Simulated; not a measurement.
**SnBi3: candidate structures**

2 trial structures of SnBi3 are relaxed, then compared.

Method: DFT PBE, scalar-relativistic, plane waves, PAW.

## (1) Starting point

Symmetry: Pm-3n, No. 223, cubic system. Conventional cell: a = 6.314 Å, b = 6.314 Å, c = 6.314 Å, α = 90.00°, β = 90.00°, γ = 90.00°. Sn (site symmetry m-3) is surrounded by 12 Bi at 3.53 Å. Bi (site symmetry -4m2) has 2 Bi at 3.16 Å and 4 Sn at 3.53 Å as nearest neighbours.

Structure file:

```xyz
8
Lattice="6.3138 0.0000 0.0000 0.0000 6.3138 0.0000 0.0000 0.0000 6.3138" Properties=species:S:1:pos:R:3 pbc="T T T"
Sn    0.0000    0.0000    0.0000
Sn    3.1569    3.1569    3.1569
Bi    0.0000    3.1569    1.5784
Bi    0.0000    3.1569    4.7353
Bi    1.5784    0.0000    3.1569
Bi    4.7353    0.0000    3.1569
Bi    3.1569    4.7353    0.0000
Bi    3.1569    1.5784    0.0000
```

This is candidate A: A15 type (Pm-3n, No. 223).

## (2) A first look at the start (candidate A)

Input file input.yaml:

```yaml
crystal:
  lattice:
    - [6.3137913085, 0.0, 0.0]
    - [0.0, 6.3137913085, 0.0]
    - [0.0, 0.0, 6.3137913085]
  atoms:
    - { symbol: Sn, position: [0.0, 0.0, 0.0] }
    - { symbol: Sn, position: [0.5, 0.5, 0.5] }
    - { symbol: Bi, position: [0.0, 0.5, 0.25] }
    - { symbol: Bi, position: [0.0, 0.5, 0.75] }
    - { symbol: Bi, position: [0.25, 0.0, 0.5] }
    - { symbol: Bi, position: [0.75, 0.0, 0.5] }
    - { symbol: Bi, position: [0.5, 0.75, 0.0] }
    - { symbol: Bi, position: [0.5, 0.25, 0.0] }
basis:
  ecutwfc: 420
kpoints:
  mp_grid: { grid: [4, 4, 4] }
hamiltonian:
  xc: pbe
scf:
  occupations: { method: gaussian, width: 0.1 }
  lower_state_search: "off"
output:
  forces: true
  stress: true
  eigenvalues: true
```

Started as:

```console
$ dft run input.yaml --threads 1 --pin off --max-ram 2560MiB --backend cpu --events-out ev --progress --plain --runs-dir out
```

The log of the run (excerpt; [...] marks lines left out):

```text
Warning: RAYON_NUM_THREADS=1 ignored (pool sized by the plan → 1); use --threads N
[...]
Pseudopotentials: kind: paw
Pseudopotential: Sn, paw, valence charge 14, recommended cutoff 420 eV (normal), Sn.paw
Pseudopotential: Bi, paw, valence charge 15, recommended cutoff 420 eV (normal), Bi.paw
Functional definition: PBE
[...]
Crystal: 8 atoms, lattice volume = 251.693 Å³
Basis set: ecut = 420 eV, 4945 PW (Γ), exchange–correlation on 90×90×90 points (8 copies of the dense FFT grid, shifted against one another)
Bands: 71, of which v1, the nominal top of the filled ones, is band 59 counted from 1 (58 counted from 0)
Symmetry: 48 space group operations
Space group: Pm-3n (ITA 223), of the structure as read, at distance tolerance 6.3e-5 Å
k-points: 10 of 64
[...]
SCF iter   1: F=—  HF=-86426.042627 eV  |F-HF|=—  |Δ(HF+E_count)|=         —  Δρ=2.32e-3  dr2=2.46e-2  ethr=1.77e-3  ⟨swp⟩=7.6  Hψ=2944  notcnv=0  defer=1
[...]
SCF iter   7: F=-86426.036938 eV  HF=-86426.036938 eV  |F-HF|=1.16e-10  |Δ(HF+E_count)|=   1.30e-8  Δρ=1.62e-6  dr2=7.38e-9  ethr=8.47e-11  ⟨swp⟩=4.4  Hψ=2122  notcnv=0
[...]
SCF converged after 7 iterations
Free energy (F): -86426.036938 eV
[...]
E sigma→0 (E₀):  -86426.021440 eV
Entropy (-TS):   -0.030997 eV (-3.875 meV/atom)
Fermi energy:    10.949615 eV
[...]
--- Forces (eV/Å), atoms counted from 1 ---
  atom   1  Sn     0.00000000    -0.00000000    -0.00000000
  atom   2  Sn     0.00000000    -0.00000000    -0.00000000
  atom   3  Bi     0.00000000     0.00000000     0.00000000
  atom   4  Bi     0.00000000     0.00000000     0.00000000
  atom   5  Bi    -0.00000000     0.00000000     0.00000000
  atom   6  Bi    -0.00000000    -0.00000000     0.00000000
  atom   7  Bi    -0.00000000     0.00000000     0.00000000
  atom   8  Bi     0.00000000     0.00000000     0.00000000
[...]
--- Stress (GPa, compression-positive) ---
        0.566611       0.000000       0.000000
        0.000000       0.566611       0.000000
        0.000000       0.000000       0.566611
  P = ⅓ Tr σ = 0.5666 GPa (5.666 kbar)
--- Band table (eV; the first three rows and the last of 10) ---
[...]
```

Run time: 9.4 s. Hardware: 1 thread of Intel Xeon 6975P-C (Granite Rapids), shared host; peak memory 0.56 GiB.

From the probe: pressure 0.6 GPa, largest force 0.00 eV/Å, gap on this mesh none (metal). The gap decides the next run's mesh: 6×6×6 points.

## (3) The relaxation (candidate A)

Changes to input.yaml since step 2:

```diff
@@ -17,3 +17,3 @@
 kpoints:
-  mp_grid: { grid: [4, 4, 4] }
+  mp_grid: { grid: [6, 6, 6] }
 hamiltonian:
@@ -22,3 +22,2 @@
   occupations: { method: gaussian, width: 0.1 }
-  lower_state_search: "off"
 output:
@@ -27 +26,6 @@
   eigenvalues: true
+relax:
+  adjacent_minimum: "off"
+  f_tol: 0.01
+  max_steps: 80
+  cell: { stress_tol: 0.05 }
```

Started as:

```console
$ dft run input.yaml --threads 1 --pin off --max-ram 2560MiB --backend cpu --events-out ev --progress --plain --runs-dir out
```

The log of the run (excerpt; [...] marks lines left out):

```text
Warning: RAYON_NUM_THREADS=1 ignored (pool sized by the plan → 1); use --threads N
[...]
[... 4 set-up lines as earlier in the session ...]
[...]
Crystal: 8 atoms, lattice volume = 251.693 Å³
Basis set: ecut = 420 eV, 4945 PW (Γ), exchange–correlation on 90×90×90 points (8 copies of the dense FFT grid, shifted against one another)
Bands: 71, of which v1, the nominal top of the filled ones, is band 59 counted from 1 (58 counted from 0)
[... 2 set-up lines as earlier in the session ...]
k-points: 20 of 216
[...]
SCF iter   1: F=—  HF=-86425.972474 eV  |F-HF|=—  |Δ(HF+E_count)|=         —  Δρ=1.15e-3  dr2=3.61e-3  ethr=1.77e-3  ⟨swp⟩=8.0  Hψ=5953  notcnv=0  defer=1
[...]
  F+E_penalty+E_count = -86425.97397242 eV   max|allowed force component| = 4.337e-17 eV/Å   (the final SCF, on the basis selected at the relaxed cell)
  cell:  # Å, volume = 252.3389 Å³
    - [6.319190061710737, 0.0, 0.0]
    - [0.0, 6.319190061710737, 0.0]
    - [0.0, 0.0, 6.319190061710737]
  atoms:
    - { symbol: Sn, position: [-9.691229292363108e-35, 4.2458705383344926e-35, 5.1236417160444286e-36] }
    - { symbol: Sn, position: [0.49999999999999994, 0.49999999999999994, 0.49999999999999994] }
    - { symbol: Bi, position: [1.013607260414371e-34, 0.49999999999999994, 0.24999999999999997] }
    - { symbol: Bi, position: [1.1152857316785084e-34, 0.49999999999999994, 0.7499999999999999] }
    - { symbol: Bi, position: [0.24999999999999997, -2.61742627199479e-35, 0.49999999999999994] }
    - { symbol: Bi, position: [0.7499999999999999, -2.3632300938344463e-35, 0.49999999999999994] }
    - { symbol: Bi, position: [0.49999999999999994, 0.7499999999999999, -7.586167191972761e-36] }
    - { symbol: Bi, position: [0.49999999999999994, 0.24999999999999997, 2.2917374187268494e-35] }
```

It took 42 s on 1 thread of Intel Xeon 6975P-C (Granite Rapids), shared host; peak memory 0.65 GiB.

The steps of the relaxation:

```
step  E - E(step 1) (eV/cell)  largest force component (eV/Å)  pressure (GPa)  volume (Å³)
   1                   0.0000                          0.0000            0.09       251.69
   2                   0.0000                          0.0000           -0.03       252.34
   3                  -0.0002                          0.0000           -0.03       252.34
```

Step 1 is the start. Step 3 repeats the geometry before it on a plane-wave basis chosen anew for that cell, so its energy need not be comparable with the rows above.

|  | before | after | change |
| --- | --- | --- | --- |
| a (Å) | 6.314 | 6.319 | +0.1 % |
| b (Å) | 6.314 | 6.319 | +0.1 % |
| c (Å) | 6.314 | 6.319 | +0.1 % |
| volume (Å³/atom) | 31.46 | 31.54 | +0.3 % |
| shortest distance (Å) | 3.157 | 3.160 | +0.1 % |
| space group (0.01 Å) | Pm-3n | Pm-3n | same |

The run keeps the 48 symmetry operations of the start, so it could not have lowered the symmetry.

## (4) A further run, with the input changed

Changes to input.yaml since step 3:

```diff
@@ -2,5 +2,5 @@
   lattice:
-    - [6.3137913085, 0.0, 0.0]
-    - [0.0, 6.3137913085, 0.0]
-    - [0.0, 0.0, 6.3137913085]
+    - [6.3191900617, 0.0, 0.0]
+    - [0.0, 6.3191900617, 0.0]
+    - [0.0, 0.0, 6.3191900617]
   atoms:
@@ -21,11 +21,6 @@
 scf:
-  occupations: { method: gaussian, width: 0.1 }
+  max_iter: 100
 output:
   forces: true
+  eigenvalues: true
   stress: true
-  eigenvalues: true
-relax:
-  adjacent_minimum: "off"
-  f_tol: 0.01
-  max_steps: 80
-  cell: { stress_tol: 0.05 }
```

Started as:

```console
$ dft run input.yaml --threads 1 --pin off --max-ram 2560MiB --backend cpu --events-out ev --progress --plain --runs-dir out
```

The log of the run:

```text
Error: YAML parse error: `scf.occupations.method` is required: fixed only where the cell keeps a band gap throughout the run, explicit beside scf.occupations.values (under evaluate: without them), else a smearing such as fermi_dirac (scf.occupations.width is optional; its entry in the input reference gives the default)
```

Wall time 0.02 s (1 thread of Intel Xeon 6975P-C (Granite Rapids), shared host); peak memory 0.027 GiB.

## (5) What went wrong

The program refused the input before any cycle. It says: «`scf.occupations.method` is required: fixed only where the cell keeps a band gap throughout the run, explicit beside scf.occupations.values (under evaluate: without them) ...»

The suspect setting: scf.occupations.method is missing; scf.occupations.width is missing. A required setting is missing, and the program won't guess it.

Fix: set scf.occupations.method to gaussian and scf.occupations.width to 0.1.

## (6) Candidate B: Ni3Sn (D0_19) type (P6_3/mmc, No. 194)

The structure is hexagonal, space group P6_3/mmc (No. 194). The conventional cell has a = 7.102 Å, b = 7.102 Å, c = 5.700 Å, α = 90.00°, β = 90.00°, γ = 120.00°. Around Sn (site symmetry -6m2) lie 12 Bi at 3.51 to 3.55 Å. Bi (site symmetry mm2) is surrounded by 4 Sn at 3.51 to 3.55 Å and 8 Bi at 3.51 to 3.56 Å.

```cif
data_structure
_symmetry_space_group_name_H-M 'P 1'
_symmetry_Int_Tables_number 1
_cell_length_a 7.1020
_cell_length_b 7.1020
_cell_length_c 5.7005
_cell_angle_alpha 90.000
_cell_angle_beta 90.000
_cell_angle_gamma 120.000
_cell_volume 249.00
loop_
_atom_site_label
_atom_site_type_symbol
_atom_site_fract_x
_atom_site_fract_y
_atom_site_fract_z
_atom_site_occupancy
Sn1 Sn 0.33333 0.66667 0.25000 1
Sn2 Sn 0.66667 0.33333 0.75000 1
Bi1 Bi 0.83300 0.66600 0.25000 1
Bi2 Bi 0.16700 0.83300 0.75000 1
Bi3 Bi 0.33400 0.16700 0.25000 1
Bi4 Bi 0.16700 0.33400 0.75000 1
Bi5 Bi 0.83300 0.16700 0.25000 1
Bi6 Bi 0.66600 0.83300 0.75000 1
```

## (7) Probe: one point at the start (candidate B)

Input file input.yaml:

```yaml
crystal:
  lattice:
    - [7.1020237199, 0.0, 0.0]
    - [-3.5510118599, 6.1505329597, 0.0]
    - [0.0, 0.0, 5.7004698229]
  atoms:
    - { symbol: Sn, position: [0.3333333333, 0.6666666667, 0.25] }
    - { symbol: Sn, position: [0.6666666667, 0.3333333333, 0.75] }
    - { symbol: Bi, position: [0.833, 0.666, 0.25] }
    - { symbol: Bi, position: [0.167, 0.833, 0.75] }
    - { symbol: Bi, position: [0.334, 0.167, 0.25] }
    - { symbol: Bi, position: [0.167, 0.334, 0.75] }
    - { symbol: Bi, position: [0.833, 0.167, 0.25] }
    - { symbol: Bi, position: [0.666, 0.833, 0.75] }
basis:
  ecutwfc: 420
kpoints:
  mp_grid: { grid: [3, 3, 4] }
hamiltonian:
  xc: pbe
scf:
  occupations: { method: gaussian, width: 0.1 }
  lower_state_search: "off"
output:
  forces: true
  stress: true
  eigenvalues: true
```

Started as:

```console
$ dft run input.yaml --threads 1 --pin off --max-ram 2560MiB --backend cpu --events-out ev --progress --plain --runs-dir out
```

The log of the run (excerpt; [...] marks lines left out):

```text
Warning: RAYON_NUM_THREADS=1 ignored (pool sized by the plan → 1); use --threads N
[...]
[... 4 set-up lines as earlier in the session ...]
[...]
Crystal: 8 atoms, lattice volume = 249.004 Å³
Basis set: ecut = 420 eV, 4885 PW (Γ), exchange–correlation on 96×96×80 points (8 copies of the dense FFT grid, shifted against one another)
Bands: 71, of which v1, the nominal top of the filled ones, is band 59 counted from 1 (58 counted from 0)
Symmetry: 24 space group operations
Space group: P63/mmc (ITA 194), of the structure as read, at distance tolerance 6.3e-5 Å
k-points: 9 of 36
[...]
SCF iter   1: F=—  HF=-86426.882791 eV  |F-HF|=—  |Δ(HF+E_count)|=         —  Δρ=1.82e-3  dr2=2.02e-2  ethr=1.77e-3  ⟨swp⟩=7.7  Hψ=2807  notcnv=0  defer=1
[...]
SCF converged after 7 iterations
Free energy (F): -86426.878927 eV
[...]
E sigma→0 (E₀):  -86426.869747 eV
Entropy (-TS):   -0.018360 eV (-2.295 meV/atom)
Fermi energy:    10.935641 eV
[...]
--- Forces (eV/Å), atoms counted from 1 ---
  atom   1  Sn     0.00000000     0.00000000     0.00000000
  atom   2  Sn    -0.00000000    -0.00000000     0.00000000
  atom   3  Bi     0.00000000     0.03676760     0.00000000
  atom   4  Bi    -0.03184168     0.01838380     0.00000000
  atom   5  Bi    -0.03184168    -0.01838380     0.00000000
  atom   6  Bi    -0.00000000    -0.03676760     0.00000000
  atom   7  Bi     0.03184168    -0.01838380     0.00000000
  atom   8  Bi     0.03184168     0.01838380     0.00000000
[...]
--- Stress (GPa, compression-positive) ---
       -0.446986       0.000000       0.000000
        0.000000      -0.446986       0.000000
        0.000000       0.000000       0.489594
  P = ⅓ Tr σ = -0.1348 GPa (-1.348 kbar)
--- Band table (eV; the first three rows and the last of 9) ---
[...]
```

Run time: 5.3 s. Hardware: 1 thread of Intel Xeon 6975P-C (Granite Rapids), shared host; peak memory 0.56 GiB.

Read-out: pressure -0.1 GPa, largest force 0.04 eV/Å, gap on this mesh none (metal). By this gap the next run takes a mesh of 6×6×8.

[end of part 1 of 2]
